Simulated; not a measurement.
**CrPtC4N4: one candidate of a structure search**

Aim: relax a trial structure of CrPtC4N4 and see where it ends.

Computed with an electronic-structure code (DFT PBE, scalar-relativistic, plane waves, PAW, unless a step's input says otherwise).

## (1) The starting structure

Symmetry: P4/mmm, No. 123, tetragonal system. The conventional cell has a = 7.234 Å, b = 7.234 Å, c = 3.414 Å, α = 90.00°, β = 90.00°, γ = 90.00°. Cr (site symmetry 4/mmm) has 4 C at 1.94 Å in its first shell of neighbours. Pt (site symmetry 4/mmm) has 4 N at 2.01 Å in its first shell of neighbours. C (site symmetry m2m) is surrounded by 1 N at 1.17 Å and 1 Cr at 1.94 Å. N (site symmetry m2m) has 1 C at 1.17 Å and 1 Pt at 2.01 Å in its first shell of neighbours.

Coordinates:

```xyz
10
Lattice="7.2344 0.0000 0.0000 0.0000 7.2344 0.0000 0.0000 0.0000 3.4143" Properties=species:S:1:pos:R:3 pbc="T T T"
Cr    0.0000    0.0000    0.0000
Pt    3.6172    3.6172    0.0000
C     1.3704    5.8640    0.0000
C     5.8640    1.3704    0.0000
C     1.3704    1.3704    0.0000
C     5.8640    5.8640    0.0000
N     2.1977    5.0367    0.0000
N     5.0367    2.1977    0.0000
N     2.1977    2.1977    0.0000
N     5.0367    5.0367    0.0000
```

Recipe of the guess: stacked square cyanide-bridged sheets (P4/mmm, No. 123). Lengths come from tabulated atomic sizes and are only a guess.

## (2) A first look at the guess

Input file input.yaml:

```yaml
crystal:
  lattice:
    - [7.23440948, 0.0, 0.0]
    - [0.0, 7.23440948, 0.0]
    - [0.0, 0.0, 3.41433666]
  atoms:
    - { symbol: Cr, position: [0.0, 0.0, 0.0], spin: 3.0 }
    - { symbol: Pt, position: [0.5, 0.5, 0.0] }
    - { symbol: C, position: [0.1894243, 0.8105757, 0.0] }
    - { symbol: C, position: [0.8105757, 0.1894243, 0.0] }
    - { symbol: C, position: [0.1894243, 0.1894243, 0.0] }
    - { symbol: C, position: [0.8105757, 0.8105757, 0.0] }
    - { symbol: "N", position: [0.30378262, 0.69621738, 0.0] }
    - { symbol: "N", position: [0.69621738, 0.30378262, 0.0] }
    - { symbol: "N", position: [0.30378262, 0.30378262, 0.0] }
    - { symbol: "N", position: [0.69621738, 0.69621738, 0.0] }
basis:
  ecutwfc: 420
kpoints:
  mp_grid: { grid: [4, 4, 6] }
hamiltonian:
  xc: pbe
scf:
  occupations: { method: gaussian, width: 0.1 }
  lower_state_search: "off"
output:
  forces: true
  stress: true
  eigenvalues: true
  populations: true
magnetization:
  spin_polarized: true
```

Started as:

```bash
$ dft run input.yaml --threads 1 --pin off --max-ram 2560MiB --backend cpu --events-out ev --progress --plain --runs-dir out
```

What it wrote, shortened:

```text
Warning: RAYON_NUM_THREADS=1 ignored (pool sized by the plan → 1); use --threads N
[...]
Pseudopotentials: kind: paw
Pseudopotential: Cr, paw, valence charge 14, recommended cutoff 420 eV (normal), Cr.paw
Pseudopotential: Pt, paw, valence charge 18, recommended cutoff 420 eV (normal), Pt.paw
Pseudopotential: C, paw, valence charge 4, recommended cutoff 420 eV (normal), C.paw
Pseudopotential: N, paw, valence charge 5, recommended cutoff 420 eV (normal), N.paw
Functional definition: PBE
[...]
Crystal: 10 atoms, lattice volume = 178.695 Å³
Basis set: ecut = 420 eV, 3499 PW (Γ), exchange–correlation on 100×100×48 points (8 copies of the dense FFT grid, shifted against one another)
[...]
  atom   7  N      0.63469807    -0.63469807     0.00000000
  atom   8  N     -0.63469807     0.63469807     0.00000000
[...]
--- Stress (GPa, compression-positive) ---
        1.082422       0.000000       0.000000
        0.000000       1.082422       0.000000
        0.000000       0.000000       1.517289
  P = ⅓ Tr σ = 1.2274 GPa (12.274 kbar)
--- Band table (eV; the first three rows and the last of 48) ---
[...]
--- Löwdin populations: 10 sites ---
  site symbol       q [e]    m [muB]
     0     Cr     13.2375     3.5711
     1     Pt     17.1817     0.0589
     2      C      4.0845    -0.0712
     3      C      4.0845    -0.0712
     4      C      4.0845    -0.0712
     5      C      4.0845    -0.0712
     6      N      5.1842     0.1500
     7      N      5.1842     0.1500
     8      N      5.1842     0.1500
     9      N      5.1842     0.1500
  spilling = 0.007440 (of n_electrons = 68.000000)
```

It took 46 s on 1 thread of Intel Xeon Platinum 8259CL at 2.50GHz (Skylake/Cascade Lake), shared host; peak memory 0.69 GiB.

Per atom:

```
atom  moment in the atom's sphere (μB)  Löwdin electrons
 Cr1                              2.51             13.24
 Pt2                              0.06             17.18
  C3                             -0.02              4.08
  C4                             -0.02              4.08
  C5                             -0.02              4.08
  C6                             -0.02              4.08
  N7                              0.05              5.18
  N8                              0.05              5.18
  N9                              0.05              5.18
 N10                              0.05              5.18
```

The Löwdin counts miss 0.51 of the 68 electrons, which the atomic orbitals do not span, so they are no charges.

Read-out: pressure 1.2 GPa, largest force 1.62 eV/Å, gap on this mesh none (metal). A guess like this is first relaxed loosely on the coarse mesh.

(Continued in part 2 of 4.)
